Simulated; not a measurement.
# Gd: stress in a strained cell

Gd is deformed so: z strained by +3 % at fixed volume. What stress and forces result, by LAPW, PAW and all-electron datasets made for the crystal?

Program: an electronic-structure code. Level of theory: DFT PBE, scalar-relativistic. These are calculated values, not measurements.

2 further runs of the same task are left out: 1 that didn't finish, 1 set aside as unsound or not needed.

### 1 Starting point

The structure is hexagonal, space group P6_3/mmc (No. 194). The conventional cell has a = 3.649 Å, b = 3.649 Å, c = 5.837 Å, α = 90.00°, β = 90.00°, γ = 120.00°. Gd (site symmetry -6m2) has 12 Gd at 3.60 to 3.65 Å as nearest neighbours.

As a file:

```cif
data_structure
_symmetry_space_group_name_H-M 'P 1'
_symmetry_Int_Tables_number 1
_cell_length_a 3.6485
_cell_length_b 3.6485
_cell_length_c 5.8366
_cell_angle_alpha 90.000
_cell_angle_beta 90.000
_cell_angle_gamma 120.000
_cell_volume 67.29
loop_
_atom_site_label
_atom_site_type_symbol
_atom_site_fract_x
_atom_site_fract_y
_atom_site_fract_z
_atom_site_occupancy
Gd1 Gd 0.33333 0.66667 0.25000 1
Gd2 Gd 0.66667 0.33333 0.75000 1
```

Atoms are numbered in the order of the input: Gd1, Gd2.

### 2 The deformed structure

Space group P6_3/mmc before, P6_3/mmc after.

### 3 LAPW, all electrons

input.yaml reads:

```yaml
crystal:
  lattice:
    - [3.5949754986, 0.0, 0.0]
    - [-1.7974877493, 3.1133401078, 0.0]
    - [0.0, 0.0, 6.0116889583]
  atoms:
    - { symbol: Gd, position: [0.3333333333, 0.6666666667, 0.25], spin: 7.0 }
    - { symbol: Gd, position: [0.6666666667, 0.3333333333, 0.75], spin: 7.0 }
magnetization:
  spin_polarized: true
kpoints:
  mp_grid: { grid: [14, 14, 8] }
scf:
  occupations: { method: fermi_dirac, width: 0.05 }
hamiltonian:
  xc: pbe
  pseudopotentials: { kind: all_electron, lapw: { basis_error: 0.001 } }
output:
  forces: true
  stress: true
  eigenvalues: true
```

Standard output:

```text
LAPW: plane waves up to 6.347 Å⁻¹, error target 1.0e-3 eV per atom; small_component_spin mean_spin; Gd in spheres of 1.797 Å, 28 of its electrons in bands, Dirac shells []
Engine: dft
Pseudopotentials: kind: all_electron
Pseudopotential: Gd, LAPW, valence charge 28, Koelling and Harmon's equation, gaussian nucleus
Functional definition: PBE
  parameter kappa = 0.804
  parameter beta = 0.06672455060314922
  exchange = pbe_x(kappa = kappa, mu = beta*pi^2/3)
  correlation = pbe_c(beta = beta)
Crystal: 2 atoms, lattice volume = 67.285 Å³
Basis set: ecut = 153.48764296224772 eV, 301 PW (Γ), exchange–correlation at level 2
Bands: 42, of which v1, the nominal top of the filled ones, is band 28 counted from 1 (27 counted from 0)
Symmetry: 24 space group operations
Space group: P63/mmc (ITA 194), of the structure as read, at distance tolerance 4.1e-5 Å
Magnetic group: BNS 194.263 (UNI 1493), of the structure as read, at distance tolerance 4.1e-5 Å
k-points: 120 of 1568
Non-local potential: Gd, projectors of the file, none
Initial density: superposition of atomic densities (chi_scale 0.1, normalization cell)
Starting moments: Σ|m| = 14 μB on 2 of 2 sites
Initial wavefunctions: plane waves of lowest kinetic energy (no species holds an atomic orbital)
Functional: x = pbe(κ = 0.804, μ = 0.2195149727645171), c = pbe(β = 0.06672455060314922)
iter 1 solved again at ethr=6.88e-5 eV; its pass at ethr=1.00e-1 eV (dr2=3.85e-2 eV) is discarded
SCF iter   1: F=—  HF=-613386.277215 eV  |F-HF|=—  |Δ(HF+E_count)|=         —  Δρ=7.66e-3 (↑7.18e-3 ↓7.66e-3)  dr2=3.87e-2  dr2_m=2.63e-2  M=14.831 μB ∫|m|=14.831 μB  β_m=0.30  ethr=6.88e-5  ⟨swp⟩=3.0  Hψ=64617  notcnv=0
Mixer restart at iter 1: flushing history
preconditioner: auto → Kerker (q_TF=auto, 2.646 Å⁻¹)  [metal: Δε(μ)=0.002 eV  Ē_g=12.029 eV  σ=0.050 eV  W_gap=0.01  n_scr=22 (ndim 8)  ℏωp=25.6 eV  f_vac=0.000  D(μ)=3.75/eV (n_scr^D=36)]
spin=Collinear: Kerker preconditioning applied to the charge; magnetization (m = ρ↑ − ρ↓) channel mixes plain (no charge-response kernel on spin).
SCF iter   2: F=—  HF=-613386.294091 eV  |F-HF|=—  |Δ(HF+E_count)|=   1.69e-2  Δρ=6.53e-3 (↑6.31e-3 ↓6.53e-3)  dr2=2.88e-2  dr2_m=1.99e-2  M=14.968 μB ∫|m|=14.968 μB  β_m=0.62  ethr=6.88e-5  ⟨swp⟩=2.1  Hψ=30074  notcnv=0
SCF iter   3: F=—  HF=-613386.517084 eV  |F-HF|=—  |Δ(HF+E_count)|=   2.23e-1  Δρ=2.21e-3 (↑2.21e-3 ↓1.90e-3)  dr2=3.79e-3  dr2_m=1.97e-3  M=15.212 μB ∫|m|=15.212 μB  β_m=0.52  ethr=5.14e-5  ⟨swp⟩=3.0  Hψ=33305  notcnv=0
SCF iter   4: F=—  HF=-613386.528740 eV  |F-HF|=—  |Δ(HF+E_count)|=   1.17e-2  Δρ=1.61e-3 (↑1.61e-3 ↓1.38e-3)  dr2=3.04e-3  dr2_m=9.14e-4  M=15.280 μB ∫|m|=15.280 μB  β_m=0.76  ethr=6.76e-6  ⟨swp⟩=3.0  Hψ=30750  notcnv=0
SCF iter   5: F=—  HF=-613386.552170 eV  |F-HF|=—  |Δ(HF+E_count)|=         —  Δρ=1.03e-3 (↑1.03e-3 ↓1.03e-3)  dr2=1.25e-3  dr2_m=4.68e-4  M=15.302 μB ∫|m|=15.302 μB  β_m=0.88  ethr=5.43e-6  ⟨swp⟩=3.0  Hψ=30502  notcnv=0
the basis was enlarged: its passes take 409.3 KiB over the memory plan, 2 of 2 planned eigensolver slots
iter 6 solved again at ethr=1.71e-7 eV; its pass at ethr=2.23e-6 eV (dr2=9.60e-5 eV) is discarded
SCF iter   6: F=—  HF=-613386.560088 eV  |F-HF|=—  |Δ(HF+E_count)|=   7.92e-3  Δρ=1.81e-4 (↑1.03e-4 ↓1.81e-4)  dr2=9.62e-5  dr2_m=2.52e-6  M=15.345 μB ∫|m|=15.345 μB  β_m=0.94  ethr=1.71e-7  ⟨swp⟩=2.7  Hψ=51749  notcnv=0
SCF iter   7: F=—  HF=-613386.560130 eV  |F-HF|=—  |Δ(HF+E_count)|=   4.26e-5  Δρ=8.80e-5 (↑4.81e-5 ↓8.80e-5)  dr2=1.32e-5  dr2_m=1.70e-6  M=15.346 μB ∫|m|=15.346 μB  β_m=0.97  ethr=1.71e-7  ⟨swp⟩=2.7  Hψ=30293  notcnv=0
SCF iter   8: F=—  HF=-613386.560143 eV  |F-HF|=—  |Δ(HF+E_count)|=   1.24e-5  Δρ=2.10e-5 (↑1.58e-5 ↓2.10e-5)  dr2=6.57e-7  dr2_m=1.35e-7  M=15.349 μB ∫|m|=15.349 μB  β_m=0.98  ethr=2.35e-8  ⟨swp⟩=3.0  Hψ=30971  notcnv=0
SCF iter   9: F=—  HF=-613386.560144 eV  |F-HF|=—  |Δ(HF+E_count)|=   1.15e-6  Δρ=4.52e-6 (↑4.52e-6 ↓4.51e-6)  dr2=3.38e-8  dr2_m=7.10e-9  M=15.350 μB ∫|m|=15.350 μB  β_m=0.99  ethr=1.17e-9  ⟨swp⟩=3.0  Hψ=31233  notcnv=0
SCF iter  10: F=—  HF=-613386.560144 eV  |F-HF|=—  |Δ(HF+E_count)|=   2.10e-7  Δρ=1.84e-6 (↑1.84e-6 ↓1.79e-6)  dr2=3.88e-9  dr2_m=1.32e-9  M=15.350 μB ∫|m|=15.350 μB  β_m=1.00  ethr=6.04e-11  ⟨swp⟩=3.0  Hψ=31196  notcnv=0
SCF iter  11: F=—  HF=-613386.560144 eV  |F-HF|=—  |Δ(HF+E_count)|=   9.58e-8  Δρ=1.55e-6 (↑1.20e-6 ↓1.55e-6)  dr2=8.12e-10  dr2_m=1.03e-9  M=15.351 μB ∫|m|=15.351 μB  β_m=1.00  ethr=6.94e-12  ⟨swp⟩=3.0  Hψ=31383  notcnv=0
SCF iter  12: F=-613386.560144 eV  HF=-613386.560144 eV  |F-HF|=3.96e-9  |Δ(HF+E_count)|=   7.45e-9  Δρ=4.59e-7 (↑3.48e-7 ↓4.59e-7)  dr2=1.65e-10  dr2_m=7.82e-11  M=15.351 μB ∫|m|=15.351 μB  ethr=3.86e-12 (applied; sched 1.45e-12)  ⟨swp⟩=2.8  Hψ=30099  notcnv=0
SCF 1 converged in 12 iterations: F = -613386.560144 eV  dr2 = 1.65e-10
SCF converged after 12 iterations
Magnetization: 15.3506 μB (35.6753 up, 20.3247 down)
Absolute magnetization: 15.3506 μB (∫|ρ↑−ρ↓|)
Spin contamination: 0.0194 ħ² per cell (⟨S²⟩ above its minimum at these occupations)
Per-site moments (μB) at R_I (Å): [(7.510831390578165, 1.7974877225239256), (7.510831390578165, 1.7974877225239256)]
Free energy (F): -613386.560144 eV
Harris-Foulkes:  -613386.560144 eV  (|F-HF|=3.96e-9)
Internal energy: -613386.530913 eV  (E = F + TS)
E sigma→0 (E₀):  -613386.545528 eV
Entropy (-TS):   -0.029231 eV (-14.616 meV/atom)
Fermi energy:    13.974210 eV
--- Per-component energies (eV) ---
  E_band       = -2536.201682
  E_kinetic    = 666746.045787
  E_xc         = -13609.477267
  E_electrostatic = -1266523.099433  (all electrons and nuclei)
  E_smearing   = -0.029231  (= −TS)
  E_closure    = 0.000000  (closes the sum)
  E_atoms      = -613358.357627  (free atoms, spherical and without spin; not in F)
  Σ components = -613386.560144   (vs F -613386.560144, Δ=0.00e0)
  Basis errors (estimates in eV, not in F): energy 2.3e-4 per atom: plane waves 1.7e-4 (8.7e-5 summed), levels above the bands 7.0e-38, relativity 2.5e-7, radial functions 6.4e-5, core shells 2.7e-7; eigenvalues (radial functions only) 1.2e-6; not estimated: angular momenta, meshes, grids; target (lapw.basis_error) 1.0e-3; muffin-tin radii Gd 1.797 Å
--- Forces (eV/Å), atoms counted from 1 ---
  atom   1  Gd    -0.00000000     0.00000000     0.00000000
  atom   2  Gd     0.00000000     0.00000000     0.00000000
  max |Σ_I F_I| component: 1.85e-17 eV/Å
--- Stress (GPa, compression-positive) ---
        0.850337       0.000000       0.000000
       -0.000000       0.850337       0.000000
        0.000000       0.000000      -1.651071
  P = ⅓ Tr σ = 0.0165 GPa (0.165 kbar)
--- Band table (eV; the first three rows and the last of 240) ---
  k-point 0 ↑: bands = ["-129.6345", "-129.6345", "-129.6187", "-129.6187", "-129.6187", "-129.6187", "-129.6165", "-129.6165", "-129.6165", "-129.6165", "-31.3156", "-31.2636", "-9.0414", "-8.4655", "-8.4655", "-8.4186", "-8.3884", "-8.3884", "8.9088", "9.1458", "9.1549", "9.1580", "9.2178", "9.2178", "9.2212", "9.2212", "9.2301", "9.2376", "9.2376", "9.2744", "9.2744", "9.3028", "9.3063", "11.4048", "14.6377", "15.0467", "15.3316", "15.3316", "15.8451", "15.8451", "16.7666", "16.7666"]
  k-point 1 ↑: bands = ["-129.6345", "-129.6345", "-129.6187", "-129.6187", "-129.6187", "-129.6187", "-129.6165", "-129.6165", "-129.6165", "-129.6165", "-31.3137", "-31.2656", "-9.0191", "-8.4626", "-8.4626", "-8.4439", "-8.3914", "-8.3914", "9.0028", "9.1457", "9.1526", "9.1676", "9.2068", "9.2068", "9.2282", "9.2312", "9.2312", "9.2353", "9.2353", "9.2785", "9.2785", "9.3029", "9.3061", "11.3536", "14.5062", "14.9640", "15.2979", "15.2979", "15.7827", "15.7827", "16.9015", "16.9015"]
  k-point 2 ↑: bands = ["-129.6345", "-129.6345", "-129.6187", "-129.6187", "-129.6187", "-129.6187", "-129.6165", "-129.6165", "-129.6165", "-129.6165", "-31.3080", "-31.2712", "-8.9550", "-8.5151", "-8.4543", "-8.4543", "-8.3998", "-8.3998", "9.1223", "9.1466", "9.1709", "9.1988", "9.1988", "9.2187", "9.2187", "9.2226", "9.2521", "9.2521", "9.2841", "9.2841", "9.3033", "9.3058", "9.3213", "11.1654", "14.2598", "14.7460", "15.2459", "15.2459", "15.6297", "15.6297", "17.2441", "17.2441"]
  k-point 119 ↓: bands = ["-123.7014", "-123.7014", "-123.7014", "-123.7014", "-123.6982", "-123.6982", "-123.6911", "-123.6911", "-123.6911", "-123.6911", "-28.0338", "-28.0338", "-6.5866", "-6.5866", "-6.4194", "-6.4194", "-6.1117", "-6.1117", "13.6515", "13.6515", "13.9978", "13.9978", "14.3789", "14.3789", "14.4037", "14.4037", "14.4180", "14.4180", "14.4851", "14.4851", "14.5732", "14.5732", "14.6942", "14.6942", "14.9297", "14.9297", "15.5873", "15.5873", "17.4125", "17.4125", "20.0017", "20.0017"]
```

Wall time 95 s (1 thread, shared host).

Result: pressure 0.02 GPa; no gap; spin moments Gd1 7.51 μB.

### 4 Frozen-core PAW

Edit input.yaml of step 3 so:

```diff
@@ -16,3 +16,3 @@
   xc: pbe
-  pseudopotentials: { kind: all_electron, lapw: { basis_error: 0.001 } }
+  pseudopotentials: { kind: paw }
 output:
@@ -21 +21,2 @@
   eigenvalues: true
+  efg: { contact_densities: true }
```

Standard output:

```text
Gd: output.efg is read without spin–orbit coupling, which moves field gradients at and beside such atoms by some per cent and up to a factor of two; PAW files take it under magnetization.noncollinear and magnetization.spin_orbit
[... 1 set-up line as earlier in the session ...]
Pseudopotentials: kind: paw
Pseudopotential: Gd, paw, valence charge 18, recommended cutoff 420 eV (normal)
[... 5 set-up lines as earlier in the session ...]
Crystal: 2 atoms, lattice volume = 67.285 Å³
Basis set: ecut = 420 eV, 1293 PW (Γ), exchange–correlation on 50×50×90 points (8 copies of the dense FFT grid, shifted against one another)
Bands: 30, of which v1, the nominal top of the filled ones, is band 18 counted from 1 (17 counted from 0)
[... 2 set-up lines as earlier in the session ...]
Magnetic group: BNS 194.263 (UNI 1493), of the structure as read, at distance tolerance 4.1e-5 Å
k-points: 120 of 1568
Non-local potential: Gd, projectors of the file, l = 0: 3, l = 1: 2, l = 2: 2, l = 3: 3
PAW form: soft (Blöchl's): semilocal exchange-correlation on the pseudo side does not see the compensation charge
PAW one-centre angular grid: Gd, 590 points (default); XC on 64 Gauss nodes
[... 1 set-up line as earlier in the session ...]
Starting moments: Σ|m| = 14 μB on 2 of 2 sites
Initial wavefunctions: pseudopotential atomic-orbital guess
[... 1 set-up line as earlier in the session ...]
iter 1 solved again at ethr=9.78e-4 eV; its pass at ethr=3.10e-3 eV (dr2=3.52e-1 eV) is discarded
SCF iter   1: F=—  HF=-18663.954386 eV  |F-HF|=—  |Δ(HF+E_count)|=         —  Δρ=2.80e-2 (↑8.45e-3 ↓2.80e-2)  dr2=3.52e-1  dr2_m=1.86e-1  M=14.378 μB ∫|m|=14.378 μB  β_m=0.30  ethr=9.78e-4  ⟨swp⟩=1.0  Hψ=33730  notcnv=0
Mixer restart at iter 1: flushing history
preconditioner: auto → Kerker (q_TF=auto, 2.458 Å⁻¹)  [metal: Δε(μ)=0.001 eV  Ē_g=11.086 eV  σ=0.050 eV  W_gap=0.01  n_scr=22 (ndim 8)  ℏωp=25.6 eV  f_vac=0.000  D(μ)=8.18/eV (n_scr^D=122)]
spin=Collinear: Kerker preconditioning applied to the charge; magnetization (m = ρ↑ − ρ↓) channel mixes plain (no charge-response kernel on spin).
SCF iter   2: F=—  HF=-18664.077864 eV  |F-HF|=—  |Δ(HF+E_count)|=   1.23e-1  Δρ=2.37e-2 (↑7.47e-3 ↓2.37e-2)  dr2=2.65e-1  dr2_m=1.35e-1  M=14.484 μB ∫|m|=14.484 μB  β_m=0.38  ethr=9.77e-4  ⟨swp⟩=1.6  Hψ=8080  notcnv=0
SCF iter   3: F=—  HF=-18664.343473 eV  |F-HF|=—  |Δ(HF+E_count)|=   2.66e-1  Δρ=1.14e-2 (↑3.54e-3 ↓1.14e-2)  dr2=8.34e-2  dr2_m=2.71e-2  M=14.912 μB ∫|m|=14.912 μB  β_m=0.61  ethr=7.35e-4  ⟨swp⟩=3.3  Hψ=16335  notcnv=0  defer=1
SCF iter   4: F=—  HF=-18664.430626 eV  |F-HF|=—  |Δ(HF+E_count)|=   8.72e-2  Δρ=2.47e-3 (↑1.46e-3 ↓2.47e-3)  dr2=3.49e-3  dr2_m=1.19e-3  M=15.236 μB ∫|m|=15.236 μB  β_m=0.72  ethr=2.32e-4  ⟨swp⟩=3.1  Hψ=17077  notcnv=0  defer=1
SCF iter   5: F=—  HF=-18664.436740 eV  |F-HF|=—  |Δ(HF+E_count)|=   6.11e-3  Δρ=8.82e-4 (↑5.79e-4 ↓8.82e-4)  dr2=8.47e-4  dr2_m=2.08e-4  M=15.308 μB ∫|m|=15.308 μB  β_m=0.76  ethr=9.69e-6  ⟨swp⟩=2.2  Hψ=15057  notcnv=0  defer=6
SCF iter   6: F=—  HF=-18664.437410 eV  |F-HF|=—  |Δ(HF+E_count)|=   6.70e-4  Δρ=2.86e-4 (↑2.86e-4 ↓2.54e-4)  dr2=5.69e-5  dr2_m=2.75e-5  M=15.335 μB ∫|m|=15.335 μB  β_m=0.88  ethr=2.35e-6  ⟨swp⟩=2.0  Hψ=13437  notcnv=0  defer=6
SCF iter   7: F=—  HF=-18664.437584 eV  |F-HF|=—  |Δ(HF+E_count)|=   1.74e-4  Δρ=1.02e-4 (↑7.77e-5 ↓1.02e-4)  dr2=8.12e-6  dr2_m=3.92e-6  M=15.351 μB ∫|m|=15.351 μB  β_m=0.94  ethr=1.58e-7  ⟨swp⟩=2.3  Hψ=12050  notcnv=0  defer=6
SCF iter   8: F=—  HF=-18664.437597 eV  |F-HF|=—  |Δ(HF+E_count)|=   1.32e-5  Δρ=5.07e-5 (↑2.30e-5 ↓5.07e-5)  dr2=2.88e-6  dr2_m=6.05e-7  M=15.351 μB ∫|m|=15.351 μB  β_m=0.97  ethr=2.25e-8  ⟨swp⟩=2.1  Hψ=11572  notcnv=0  defer=6
SCF iter   9: F=—  HF=-18664.437604 eV  |F-HF|=—  |Δ(HF+E_count)|=   6.36e-6  Δρ=1.91e-5 (↑2.43e-6 ↓1.91e-5)  dr2=4.24e-7  dr2_m=5.44e-8  M=15.354 μB ∫|m|=15.354 μB  β_m=0.98  ethr=8.00e-9  ⟨swp⟩=2.5  Hψ=12079  notcnv=0  defer=6
SCF iter  10: F=—  HF=-18664.437604 eV  |F-HF|=—  |Δ(HF+E_count)|=   6.30e-7  Δρ=4.05e-6 (↑1.37e-6 ↓4.05e-6)  dr2=1.27e-8  dr2_m=3.36e-9  M=15.354 μB ∫|m|=15.354 μB  β_m=0.99  ethr=1.18e-9  ⟨swp⟩=2.4  Hψ=11896  notcnv=0  defer=6
iter 11 met the thresholds in force, and the SCF goes on: an eigenvalue changes by 0.54 meV, over its tolerance of 0.50 meV (output.eigenvalues, Limitations)
SCF iter  11: F=-18664.437604 eV  HF=-18664.437604 eV  |F-HF|=1.45e-8  |Δ(HF+E_count)|=   3.12e-8  Δρ=5.35e-6 (↑7.37e-7 ↓5.35e-6)  dr2=1.64e-8  dr2_m=4.59e-9  M=15.354 μB ∫|m|=15.354 μB  β_m=1.00  ethr=3.52e-11  ⟨swp⟩=3.2  Hψ=27278  notcnv=0
SCF iter  12: F=-18664.437604 eV  HF=-18664.437604 eV  |F-HF|=4.33e-10  |Δ(HF+E_count)|=   1.79e-9  Δρ=9.58e-7 (↑1.06e-7 ↓9.58e-7)  dr2=5.24e-10  dr2_m=1.49e-10  M=15.354 μB ∫|m|=15.354 μB  ethr=3.52e-11  ⟨swp⟩=1.9  Hψ=20012  notcnv=0
SCF 1 converged in 12 iterations: F = -18664.437604 eV  dr2 = 5.24e-10
the search or the solves at the SCF's close seem to have found levels that the self-consistency loop had missed (the run counts 2). By its estimate they hold under 1e-12 electrons; where the run keeps them, the occupations were computed again with them
SCF converged after 12 iterations
an eigenvalue changed by more than its tolerance at an iteration that met the thresholds in force, so the SCF went on 1 time: the last check found none over its tolerance
Magnetization: 15.3543 μB (25.6772 up, 10.3228 down)
Absolute magnetization: 15.3543 μB (∫|ρ↑−ρ↓|, with the PAW one-centre terms)
Spin contamination: 0.0200 ħ² per cell (⟨S²⟩ above its minimum at these occupations)
Per-site moments (μB) at R_I (Å): [(7.380830278369303, 1.4829273931795903), (7.3808302783693005, 1.4829273931795903)]
Free energy (F): -18664.437604 eV
Harris-Foulkes:  -18664.437604 eV  (|F-HF|=4.33e-10)
Internal energy: -18664.408344 eV  (E = F + TS)
E sigma→0 (E₀):  -18664.422974 eV
Entropy (-TS):   -0.029260 eV (-14.630 meV/atom)
Fermi energy:    12.020605 eV
--- Per-component energies (eV) ---
  E_band       = -73.413225
  E_kinetic    = 804.070306
  E_local      = -4274.795011  (includes V_loc(G=0)·N_el)
  E_nonlocal   = 579.405187
  E_hartree    = 1765.219515
  E_xc         = -465.423612
  E_vxc        = -504.399099  (∫ρ·V_xc dr)
  E_paw        = -12899.143149  (= ΣΔE_a)
  E_vpaw       = -208.135518  (= ΣTr[D̂ρ^β])
  E_aug_tail   = 0.000000  (compensation charges beyond the density's cutoff)
  E_ewald      = -4173.741581
  E_smearing   = -0.029260  (= −TS)
  E_closure    = 0.000000  (closes the sum)
  Σ components = -18664.437604   (vs F -18664.437604, Δ=0.00e0)
--- Forces (eV/Å), atoms counted from 1 ---
  atom   1  Gd    -0.00000000    -0.00000000     0.00000000
  atom   2  Gd    -0.00000000     0.00000000     0.00000000
  max |Σ_I F_I| component: 9.25e-18 eV/Å
--- Stress (GPa, compression-positive) ---
        0.848935       0.000000       0.000000
        0.000000       0.848935       0.000000
        0.000000       0.000000      -1.644826
  P = ⅓ Tr σ = 0.0177 GPa (0.177 kbar)
--- PAW observables at the nuclei: V_zz in 10²¹ V/m², potentials from the cell's mean, atoms counted from 1 ---
  atom   1  Gd V_zz =    +0.622995   η = 0.0000   by run symmetry: allowed
            electrostatic potential = -11776.095575 V   contact ρ = 3982723.277358 e/Å³   contact ρ_s (e/Å³): all electrons +6.431347, valence +78.093477
  atom   2  Gd V_zz =    +0.622995   η = 0.0000   by run symmetry: allowed
            electrostatic potential = -11776.095575 V   contact ρ = 3982723.277358 e/Å³   contact ρ_s (e/Å³): all electrons +6.431347, valence +78.093477
--- Band table (eV; the first three rows and the last of 240) ---
  k-point 0 ↑: bands = ["-33.2661", "-33.2141", "-10.9937", "-10.4171", "-10.4171", "-10.3704", "-10.3400", "-10.3400", "6.9547", "7.1879", "7.1975", "7.2008", "7.2599", "7.2599", "7.2632", "7.2632", "7.2721", "7.2797", "7.2797", "7.3163", "7.3163", "7.3451", "7.3485", "9.4496", "12.6854", "13.0896", "13.3748", "13.3748", "13.8880", "13.8880"]
  k-point 1 ↑: bands = ["-33.2642", "-33.2161", "-10.9713", "-10.4142", "-10.4142", "-10.3957", "-10.3429", "-10.3429", "7.0484", "7.1880", "7.1952", "7.2104", "7.2489", "7.2489", "7.2702", "7.2733", "7.2733", "7.2773", "7.2773", "7.3204", "7.3204", "7.3452", "7.3484", "9.3986", "12.5534", "13.0070", "13.3412", "13.3412", "13.8257", "13.8257"]
  k-point 2 ↑: bands = ["-33.2586", "-33.2218", "-10.9072", "-10.4669", "-10.4059", "-10.4059", "-10.3514", "-10.3514", "7.1650", "7.1892", "7.2132", "7.2409", "7.2409", "7.2608", "7.2608", "7.2646", "7.2940", "7.2940", "7.3260", "7.3260", "7.3456", "7.3480", "7.3672", "9.2109", "12.3059", "12.7892", "13.2892", "13.2892", "13.6727", "13.6727"]
  k-point 119 ↓: bands = ["-29.9952", "-29.9952", "-8.5400", "-8.5400", "-8.3729", "-8.3729", "-8.0653", "-8.0653", "11.6996", "11.6996", "12.0447", "12.0447", "12.4237", "12.4237", "12.4483", "12.4483", "12.4624", "12.4624", "12.5293", "12.5293", "12.6175", "12.6175", "12.7390", "12.7390", "12.9757", "12.9757", "13.6355", "13.6355", "15.4607", "15.4607"]
```

It took 44 s on 1 thread, shared host.

This run gives: pressure 0.02 GPa; no gap; spin moments Gd1 7.38 μB.

(Part 1 of 2 ends here.)
